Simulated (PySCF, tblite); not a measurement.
# C5H12SSeSi: geometry, infrared bands and NMR shifts

What infrared bands and NMR shifts should C5H12SSeSi (`C[SiH2]C[Se]CC(C)=S`) show?

The runs use tblite 0.8.0 and PySCF 2.14.0, with density-fitted response routines of our own; the level of theory stands in each step. All values are computed, except where a source is named. Atoms are numbered from 0 throughout.

### 1 Starting geometry

20 atoms, charge 0, multiplicity 1; geometry from: force field or distance geometry start.

Bonds of the start (Å): C0–Si1 1.89, Si1–C2 1.87, C2–Se3 1.93, Se3–C4 1.94, C4–C5 1.49, C5–C6 1.51, C5–S7 1.44, C0–H8 1.11, C0–H9 1.09, C0–H10 1.13, Si1–H11 1.48, Si1–H12 1.44, C2–H13 1.10, C2–H14 1.13, C4–H15 1.08, C4–H16 1.12, C6–H17 1.11, C6–H18 1.10, C6–H19 1.13.

### 2 Relaxing the molecule with GFN2-xTB

The job: settings as JSON, then the geometry in Å.

```
{"job": {"kind": "relax", "xc": "GFN2-xTB", "basis": "xTB"}, "charge": 0, "multiplicity": 1}
C      3.794500    -0.081200     0.553500
Si     2.516400     0.771800    -0.545400
C      0.881000     0.447400     0.309100
Se    -0.616600     0.598600    -0.900700
C     -1.681400    -1.020800    -0.744100
C     -2.725000    -0.768400     0.291000
C     -3.665400     0.380100     0.027600
S     -2.820200    -1.557700     1.491700
H      3.971000     0.598000     1.415300
H      4.699500    -0.369400     0.027800
H      3.290000    -1.023200     0.915400
H      2.742500     2.231200    -0.603000
H      2.528800     0.276300    -1.900700
H      0.933000    -0.566300     0.739400
H      0.794700     1.168500     1.176100
H     -2.079700    -1.318800    -1.708100
H     -0.989100    -1.792300    -0.309900
H     -3.292300     0.935900    -0.854700
H     -4.697900     0.048200    -0.146900
H     -3.589100     1.053000     0.937500
```

Command:

```
OMP_NUM_THREADS=1 python probes_run.py task.json out
```

One launch serves the whole session: the jobs run in the order shown.

The log of the run:

```text
step      E/eV     max force
  0    -676.95845   13.226
  1    -677.58400    6.533
  2    -678.04516    3.513
  3    -678.20467    2.081
  4    -678.25785    0.334
  5    -678.28275    0.302
  6    -678.32293    0.251
  7    -678.33008    0.216
  8    -678.35042    0.328
  9    -678.36106    0.330
 10    -678.37085    0.245
 11    -678.37823    0.273
 12    -678.38683    0.232
 13    -678.39405    0.253
 14    -678.40015    0.207
 15    -678.40496    0.140
 16    -678.40893    0.155
 17    -678.41229    0.191
 18    -678.41545    0.145
 19    -678.41877    0.151
 20    -678.42228    0.162
 21    -678.42537    0.123
 22    -678.42775    0.110
 23    -678.42988    0.121
 24    -678.43235    0.119
 25    -678.43516    0.125
 26    -678.43798    0.114
 27    -678.44068    0.118
 28    -678.44343    0.118
 29    -678.44636    0.114
 30    -678.44948    0.118
 31    -678.45284    0.144
 32    -678.45644    0.162
 33    -678.46007    0.159
 34    -678.46338    0.139
 35    -678.46623    0.114
 36    -678.46906    0.126
 37    -678.47268    0.199
 38    -678.47788    0.270
 39    -678.48449    0.266
 40    -678.49097    0.166
 41    -678.49546    0.223
 42    -678.49045    0.778
 43    -678.50277    0.158
 44    -678.50542    0.113
 45    -678.50970    0.099
 46    -678.51104    0.082
 47    -678.51320    0.082
 48    -678.51525    0.087
 49    -678.51779    0.088
 50    -678.51981    0.106
 51    -678.52139    0.108
 52    -678.52257    0.095
 53    -678.52374    0.098
 54    -678.52509    0.100
 55    -678.52658    0.085
 56    -678.52789    0.085
 57    -678.52929    0.086
 58    -678.53111    0.133
 59    -678.53323    0.148
 60    -678.53519    0.122
 61    -678.53674    0.084
 62    -678.53818    0.087
 63    -678.53997    0.102
 64    -678.54208    0.118
 65    -678.54401    0.121
 66    -678.54530    0.083
 67    -678.54627    0.079
 68    -678.54728    0.068
 69    -678.54849    0.087
 70    -678.54974    0.126
 71    -678.55111    0.136
 72    -678.55236    0.096
 73    -678.55329    0.067
 74    -678.55399    0.069
 75    -678.55484    0.081
 76    -678.55611    0.105
 77    -678.55773    0.104
 78    -678.55921    0.086
 79    -678.56027    0.093
 80    -678.56099    0.083
 81    -678.56168    0.092
 82    -678.56234    0.058
 83    -678.56297    0.052
 84    -678.56336    0.061
 85    -678.56418    0.070
 86    -678.56527    0.083
 87    -678.56647    0.079
 88    -678.56730    0.070
 89    -678.56784    0.056
 90    -678.56837    0.059
 91    -678.56906    0.074
 92    -678.56985    0.065
 93    -678.57053    0.073
 94    -678.57105    0.048
 95    -678.57146    0.037
 96    -678.57180    0.041
 97    -678.57208    0.038
 98    -678.57237    0.037
 99    -678.57265    0.039
100    -678.57292    0.046
101    -678.57323    0.051
102    -678.57370    0.053
103    -678.57452    0.067
104    -678.57579    0.095
105    -678.57720    0.109
106    -678.57838    0.105
107    -678.57936    0.091
108    -678.58046    0.084
109    -678.58200    0.098
110    -678.58365    0.089
111    -678.58504    0.075
112    -678.58601    0.075
113    -678.58657    0.070
114    -678.58748    0.066
115    -678.58903    0.074
116    -678.59062    0.087
117    -678.59184    0.088
118    -678.59277    0.077
119    -678.59378    0.080
120    -678.59501    0.100
121    -678.59615    0.080
122    -678.59672    0.064
123    -678.59696    0.037
124    -678.59725    0.040
125    -678.59762    0.054
126    -678.59800    0.042
127    -678.59822    0.025
128    -678.59834    0.023
129    -678.59842    0.021
130    -678.59850    0.014
131    -678.59857    0.012
132    -678.59861    0.013
133    -678.59865    0.013
134    -678.59869    0.012
135    -678.59874    0.015
136    -678.59880    0.019
137    -678.59888    0.022
138    -678.59898    0.025
139    -678.59909    0.024
140    -678.59920    0.027
141    -678.59933    0.025
142    -678.59951    0.028
143    -678.59975    0.035
144    -678.60009    0.043
145    -678.60049    0.039
146    -678.60094    0.046
147    -678.60139    0.051
148    -678.60170    0.043
149    -678.60193    0.034
150    -678.60211    0.035
151    -678.60233    0.041
152    -678.60259    0.052
153    -678.60284    0.042
154    -678.60306    0.054
155    -678.60330    0.030
156    -678.60353    0.036
157    -678.60366    0.037
158    -678.60380    0.024
159    -678.60388    0.018
160    -678.60395    0.017
161    -678.60402    0.019
162    -678.60408    0.016
163    -678.60412    0.014
164    -678.60417    0.014
165    -678.60421    0.013
166    -678.60423    0.012
167    -678.60425    0.007
```

Step by step: (not every step is listed)

| step | energy from step 0 (eV) | largest force (eV/Å) |
| --- | --- | --- |
| 0 | 0.0000 | 13.2261 |
| 1 | -0.6255 | 6.5329 |
| 2 | -1.0867 | 3.5129 |
| 3 | -1.2462 | 2.0814 |
| 4 | -1.2994 | 0.3343 |
| 5 | -1.3243 | 0.3024 |
| 6 | -1.3645 | 0.2515 |
| 7 | -1.3716 | 0.2157 |
| 8 | -1.3920 | 0.3285 |
| 23 | -1.4714 | 0.1212 |
| 38 | -1.5194 | 0.2700 |
| 53 | -1.5653 | 0.0984 |
| 68 | -1.5888 | 0.0683 |
| 83 | -1.6045 | 0.0524 |
| 98 | -1.6139 | 0.0365 |
| 113 | -1.6281 | 0.0698 |
| 128 | -1.6399 | 0.0226 |
| 143 | -1.6413 | 0.0345 |
| 158 | -1.6454 | 0.0242 |
| 162 | -1.6456 | 0.0164 |
| 163 | -1.6457 | 0.0137 |
| 164 | -1.6457 | 0.0142 |
| 165 | -1.6458 | 0.0135 |
| 166 | -1.6458 | 0.0118 |
| 167 | -1.6458 | 0.0068 |

Close pairs (by a distance rule), those that changed most:

| bond | before (Å) | after (Å) | change (Å) |
| --- | --- | --- | --- |
| C5–S7 | 1.440 | 1.633 | +0.193 |
| Se3–C4 | 1.944 | 2.013 | +0.069 |
| C6–H19 | 1.134 | 1.087 | -0.048 |
| C0–H10 | 1.128 | 1.086 | -0.042 |
| C2–H14 | 1.131 | 1.091 | -0.040 |
| Si1–C2 | 1.873 | 1.912 | +0.038 |
| C4–H16 | 1.124 | 1.090 | -0.034 |
| Si1–H12 | 1.443 | 1.469 | +0.026 |

The next job starts from the end point, and lists it.

### 3 Vibrational analysis with GFN2-xTB

The job: settings as JSON, then the geometry in Å.

```
{"job": {"kind": "ir", "xc": "GFN2-xTB", "basis": "xTB"}, "charge": 0, "multiplicity": 1}
C      3.664705     0.275482     0.900584
Si     2.481901     0.637828    -0.535299
C      0.881352    -0.359960    -0.222318
Se    -0.468059     0.101120    -1.547651
C     -1.965327    -1.050534    -0.852103
C     -2.453451    -0.436375     0.390239
C     -3.422321     0.686309     0.261107
S     -1.905172    -0.938742     1.843960
H      3.249601     0.597370     1.851276
H      4.603280     0.800206     0.757837
H      3.889958    -0.783873     0.981811
H      2.145065     2.065284    -0.595240
H      3.049662     0.202722    -1.818327
H      1.054896    -1.433584    -0.299987
H      0.457674    -0.146282     0.760386
H     -2.705478    -1.049889    -1.653527
H     -1.541420    -2.043563    -0.702192
H     -3.084502     1.387652    -0.503252
H     -4.391251     0.294993    -0.054547
H     -3.546261     1.204513     1.208172
```

The log of the run:

```text
mode    cm-1     km/mol
  1      25.2      0.81
  2      31.6      1.29
  3      46.4      2.95
  4      75.2      2.37
  5      95.6      0.79
  6     107.9      0.38
  7     122.4      0.11
  8     131.5      2.98
  9     165.5      3.00
 10     176.9      0.32
 11     347.5     10.54
 12     355.3      0.55
 13     410.8      8.36
 14     439.5     38.19
 15     549.3     37.18
 16     559.7      3.44
 17     573.8      8.88
 18     680.2    206.35
 19     718.2     21.88
 20     725.4     20.75
 21     759.2     12.00
 22     762.2     61.89
 23     779.0    194.04
 24     820.8     52.95
 25     823.3     55.62
 26     843.8    256.67
 27     976.3      9.19
 28     979.9      8.27
 29    1029.5     12.34
 30    1037.8     16.38
 31    1119.6      5.13
 32    1121.7     33.97
 33    1222.9     78.99
 34    1277.1     78.16
 35    1371.4     13.08
 36    1379.3     34.44
 37    1399.8      9.99
 38    1407.9     21.49
 39    1451.0      7.64
 40    1457.2      0.92
 41    1478.2      0.37
 42    1485.9      0.68
 43    2218.2    334.71
 44    2229.3    172.47
 45    2944.3     14.21
 46    2959.6     13.50
 47    2962.3     10.29
 48    2977.5      9.70
 49    2979.3     10.80
 50    2994.1      9.86
 51    3038.9     24.54
 52    3039.9     15.57
 53    3053.4      8.53
 54    3057.6     21.61
```

The strongest bands and the atoms that carry them (share of the mass-weighted mode):

| cm⁻¹ | km/mol | atoms |
| --- | --- | --- |
| 680 | 206.3 | H11 35 %, H12 34 % |
| 762 | 61.9 | H11 19 %, H12 19 %, C0 16 %, Si1 12 % |
| 779 | 194.0 | Si1 25 %, H12 24 %, H11 24 %, C0 17 % |
| 844 | 256.7 | H9 35 %, C0 14 %, Si1 13 %, H10 10 % |
| 1223 | 79.0 | C5 61 % |
| 1277 | 78.2 | C5 62 % |
| 2218 | 334.7 | H12 88 % |
| 2229 | 172.5 | H11 89 % |

### 4 NMR shieldings: PBE0/pcSseg-1

The job, as its differences from that of step 3:

```diff
@@ -1,2 +1,2 @@
-{"job": {"kind": "ir", "xc": "GFN2-xTB", "basis": "xTB"}, "charge": 0, "multiplicity": 1}
+{"job": {"kind": "nmr", "xc": "PBE0", "basis": "pcSseg-1"}, "charge": 0, "multiplicity": 1}
 C      3.664705     0.275482     0.900584
```

Method: GIAO PBE0/pcSseg-1 NMR shielding, non-relativistic, gas phase.

The log of the run:

```text
coarse grid: 75624 points
cycle   1  E = -3285.8155442545  dE = -4.251e-01  |g| = 8.109e-01  |ddm| = 4.175e+00
cycle   2  E = -3285.7520179298  dE =  6.353e-02  |g| = 7.990e-01  |ddm| = 1.181e+00
cycle   3  E = -3285.8594487639  dE = -1.074e-01  |g| = 3.136e-01  |ddm| = 1.075e+00
cycle   4  E = -3285.8855358206  dE = -2.609e-02  |g| = 9.572e-02  |ddm| = 4.414e-01
cycle   5  E = -3285.8878017539  dE = -2.266e-03  |g| = 1.876e-02  |ddm| = 1.167e-01
cycle   6  E = -3285.8879067925  dE = -1.050e-04  |g| = 5.589e-03  |ddm| = 3.034e-02
cycle   7  E = -3285.8879144002  dE = -7.608e-06  |g| = 1.493e-03  |ddm| = 6.357e-03
final grid: 157256 points
cycle   8  E = -3285.8878957705  dE =  9.786e-08  |g| = 1.728e-03  |ddm| = 3.836e-03
cycle   9  E = -3285.8878952929  dE =  4.776e-07  |g| = 2.173e-03  |ddm| = 3.317e-03
cycle  10  E = -3285.8878965016  dE = -1.209e-06  |g| = 1.971e-04  |ddm| = 1.922e-03
cycle  11  E = -3285.8878965116  dE = -1.002e-08  |g| = 5.964e-05  |ddm| = 2.581e-04
cycle  12  E = -3285.8878965124  dE = -7.985e-10  |g| = 1.368e-05  |ddm| = 6.771e-05
converged SCF energy = -3285.8878965124

GIAO shielding tensors (ppm)
atom      isotropic    diamagn.    paramagn.     s11        s22        s33       span
  0 C      193.203     251.371     -58.169    190.367    191.022    198.219      7.852
  1 Si     394.218     880.505    -486.287    362.357    388.690    431.606     69.249
  2 C      169.228     256.108     -86.880    144.159    172.040    191.486     47.327
  3 Se    1443.452    3000.864   -1557.412    940.347   1416.467   1973.542   1033.194
  4 C      132.471     252.009    -119.538    119.497    132.026    145.891     26.394
  5 C      -74.091     260.293    -334.384   -232.052   -139.768    149.547    381.599
  6 C      146.264     246.871    -100.607    120.549    133.165    185.078     64.528
  7 S     -456.629    1059.216   -1515.845  -1606.858   -296.722    533.692   2140.550
  8 H       31.394      31.051       0.343     26.335     29.773     38.076     11.742
  9 H       31.523      26.051       5.472     26.478     27.926     40.166     13.688
 10 H       31.448      29.615       1.833     26.737     29.397     38.209     11.471
 11 H       27.581      29.831      -2.250     23.203     27.423     32.118      8.915
 12 H       27.410      29.416      -2.006     22.862     26.836     32.532      9.670
 13 H       30.127      33.420      -3.292     23.684     28.298     38.401     14.717
 14 H       30.019      34.403      -4.384     22.628     31.908     35.521     12.893
 15 H       27.740      32.622      -4.882     23.445     25.642     34.132     10.687
 16 H       28.255      32.287      -4.032     23.802     26.291     34.673     10.870
 17 H       27.944      30.236      -2.291     22.921     29.236     31.676      8.755
 18 H       28.912      26.469       2.443     25.295     27.269     34.172      8.877
 19 H       28.752      29.086      -0.334     25.139     28.272     32.846      7.707
```

Wall time 96 s (1 thread of Arm Neoverse V1, shared host); peak memory 1.1 GiB.

Shifts follow as δ = σ(reference) − σ, with reference shieldings (ppm) from runs at the same level and on the same kind of geometry: 1H TMS 31.72, 13C TMS 186.9, 29Si TMS 349.2, 77Se Me2Se 1758, 33S CS2 504. The references are single molecules in the gas phase. Atoms listed in one row are averaged.

| atoms | environment | σ (ppm) | δ (ppm) |
| --- | --- | --- | --- |
| C5 | thiocarbonyl carbon | -74.1 | 261.0 |
| C4 | sp3 CH2 bonded to Se | 132.5 | 54.5 |
| C6 | methyl carbon | 146.3 | 40.7 |
| C2 | sp3 CH2 bonded to Se and Si | 169.2 | 17.7 |
| C0 | methyl carbon bonded to Si | 193.2 | -6.3 |
| H11, H12 | hydrogen on a silicon bonded to 2 C | 27.50 | 4.22 |
| H15, H16 | hydrogen on an sp3 CH2 bonded to Se | 28.00 | 3.72 |
| H17, H18, H19 | hydrogen on a methyl carbon | 28.54 | 3.18 |
| H13, H14 | hydrogen on an sp3 CH2 bonded to Se and Si | 30.07 | 1.64 |
| H8, H9, H10 | hydrogen on a methyl carbon bonded to Si | 31.46 | 0.26 |
| Si1 | silicon bonded to 2 C, 2 H | 394.2 | -45.1 |
| Se3 | selenium bonded to 2 C | 1443 | 315 |
| S7 | thione sulfur | -457 | 960 |

Charges from the same density, by scheme (e):

| atoms | Mulliken | IAO | Hirshfeld | ESP fit |
| --- | --- | --- | --- | --- |
| C0 | -0.63 | -0.71 | -0.21 | -0.78 |
| Si1 | 0.67 | 0.77 | 0.34 | 0.82 |
| C2 | -0.58 | -0.65 | -0.18 | -0.74 |
| Se3 | -0.10 | 0.15 | 0.07 | -0.08 |
| C4 | -0.18 | -0.37 | -0.09 | -0.34 |
| C5 | -0.35 | -0.02 | 0.05 | 0.21 |
| C6 | -0.14 | -0.43 | -0.12 | -0.29 |
| S7 | -0.08 | -0.12 | -0.13 | -0.26 |

Mayer bond orders: C0–Si1 0.96, Si1–C2 0.85, C2–Se3 1.03, Se3–C4 0.97, C4–C5 0.99, C5–C6 1.00, C5–S7 1.84.

Orbitals, density, ELF and potential are computed afterwards from the orbital file.

Frontier orbitals at PBE0/pcSseg-1, with the share of their density that lies nearest to each atom:

| orbital | energy (eV) | lies on |
| --- | --- | --- |
| HOMO | -6.23 | S7 61 %; Se3 21 % |
| LUMO | -2.14 | C5 36 %; S7 34 %; Se3 14 % |

ELF in a plane through or near 6 of the atoms.

Values, 10 rows by 14 columns:
```
0.00 0.00 0.00 0.00 0.00 0.00 0.00 0.00 0.00 0.00 0.00 0.00 0.00 0.00
0.00 0.00 0.00 0.00 0.00 0.00 0.00 0.00 0.00 0.00 0.00 0.00 0.00 0.00
0.00 0.00 0.01 0.36 0.77 0.00 0.00 0.01 0.19 0.02 0.61 0.08 0.00 0.00
0.00 0.00 0.39 0.73 0.97 0.01 0.31 0.02 0.37 0.06 0.70 0.11 0.00 0.00
0.00 0.02 0.95 0.20 0.66 0.10 0.97 0.28 0.44 0.56 0.59 0.94 0.14 0.00
0.00 0.00 0.21 0.46 0.68 0.73 0.21 0.31 0.27 0.86 0.15 0.65 0.02 0.00
0.00 0.00 0.01 0.03 0.16 0.35 0.72 0.38 0.72 0.45 0.47 0.00 0.00 0.00
0.00 0.00 0.00 0.01 0.15 0.01 0.03 0.47 0.16 0.84 0.96 0.01 0.00 0.00
0.00 0.00 0.00 0.00 0.01 0.00 0.00 0.28 0.03 0.05 0.06 0.00 0.00 0.00
0.00 0.00 0.00 0.00 0.00 0.00 0.00 0.00 0.00 0.00 0.00 0.00 0.00 0.00
```
The map spans 14.6 Å across and 9.1 Å up, centred on the molecule. Atoms in the plane (x, y in Å): C0 (-3.7, 0.6), C2 (-0.8, -0.5), C4 (2.1, -1.1), C5 (2.4, 0.3), H8 (-3.4, 1.6), H14 (-0.5, 0.5).

log10 of the density (e/Å³) in the same plane.

Values, 10 rows by 14 columns:
```
-4.0 -4.0 -4.0 -4.0 -4.0 -4.0 -4.0 -4.0 -4.0 -4.0 -4.0 -4.0 -4.0 -4.0
-4.0 -4.0 -4.0 -3.4 -3.4 -4.0 -4.0 -3.9 -3.1 -2.9 -2.9 -3.5 -4.0 -4.0
-4.0 -4.0 -2.8 -1.8 -1.7 -3.0 -3.5 -2.7 -2.0 -1.7 -1.4 -2.3 -3.8 -4.0
-4.0 -3.1 -1.4 -0.4 -0.4 -2.0 -1.7 -1.8 -1.2 -0.9 -0.5 -1.4 -2.9 -4.0
-4.0 -2.7 -0.6  0.4 -0.2 -1.1 -0.3 -1.0 -0.9  0.2 -0.2 -0.7 -2.3 -4.0
-4.0 -3.1 -1.4 -0.5 -0.5 -0.4  0.9 -0.6 -0.6  0.2 -0.8 -1.3 -2.7 -4.0
-4.0 -4.0 -2.5 -1.7 -1.2 -0.8 -0.1 -0.6 -0.1  0.3 -1.0 -2.5 -3.7 -4.0
-4.0 -4.0 -3.6 -2.6 -2.0 -2.0 -1.5 -1.1 -0.9 -0.5 -1.1 -2.9 -4.0 -4.0
-4.0 -4.0 -4.0 -3.3 -2.8 -3.0 -2.6 -1.9 -2.0 -2.0 -2.4 -3.7 -4.0 -4.0
-4.0 -4.0 -4.0 -4.0 -4.0 -4.0 -4.0 -3.6 -3.7 -3.9 -4.0 -4.0 -4.0 -4.0
```
The map spans 14.6 Å across and 9.1 Å up, centred on the molecule. Atoms in the plane (x, y in Å): C0 (-3.7, 0.6), C2 (-0.8, -0.5), C4 (2.1, -1.1), C5 (2.4, 0.3), H8 (-3.4, 1.6), H14 (-0.5, 0.5).

On the surface of density 0.002 e/bohr³ the electrostatic potential runs from -1.05 V near S7 to 1.12 V near H15.

### 5 Outcome

| quantity | value |
| --- | --- |
| strongest single infrared mode (GFN2-xTB) | 2218 cm⁻¹, 335 km/mol |
| zero-point energy (GFN2-xTB) | 94.0 kcal/mol |
| 13C shifts against TMS (PBE0/pcSseg-1) | 261.0, 54.5, 40.7, 17.7, -6.3 ppm |
| 1H shifts against TMS (PBE0/pcSseg-1, means over atoms taken as alike) | 4.22, 3.72, 3.18, 1.64, 0.26 ppm |
| 29Si shifts against TMS (PBE0/pcSseg-1) | -45.1 ppm |
| 77Se shifts against Me2Se (PBE0/pcSseg-1) | 315 ppm |
| 33S shifts against CS2 (PBE0/pcSseg-1) | 960 ppm |
| surface potential, least and greatest | -1.05 V and 1.12 V |

What this shows: Relaxing lowered the energy by 1.646 eV in 167 steps; the close pair that moved most is C5–S7, from 1.440 to 1.633 Å. No mode is imaginary among the 54: a minimum at this level. The strongest single mode, at 2218 cm⁻¹, moves mainly H12. GFN2-xTB is a fitted tight-binding method: band positions and strengths are rough. Its intensities can rank the bands wrongly. C5 (thiocarbonyl carbon) lies farthest downfield among carbon, at 261.0 ppm; low-lying n→π* states of the double bond to the heteroatom give a large paramagnetic term (-334 ppm). At PBE0/pcSseg-1: The largest span, 2141 ppm, is at S7, where the paramagnetic term is -1516 ppm. By nearest atom (PBE0/pcSseg-1), the HOMO sits on S7 61 %; Se3 21 % and the LUMO on C5 36 %; S7 34 %. Spin-orbit coupling is left out, which matters for shieldings and couplings at and beside the heavy atoms.
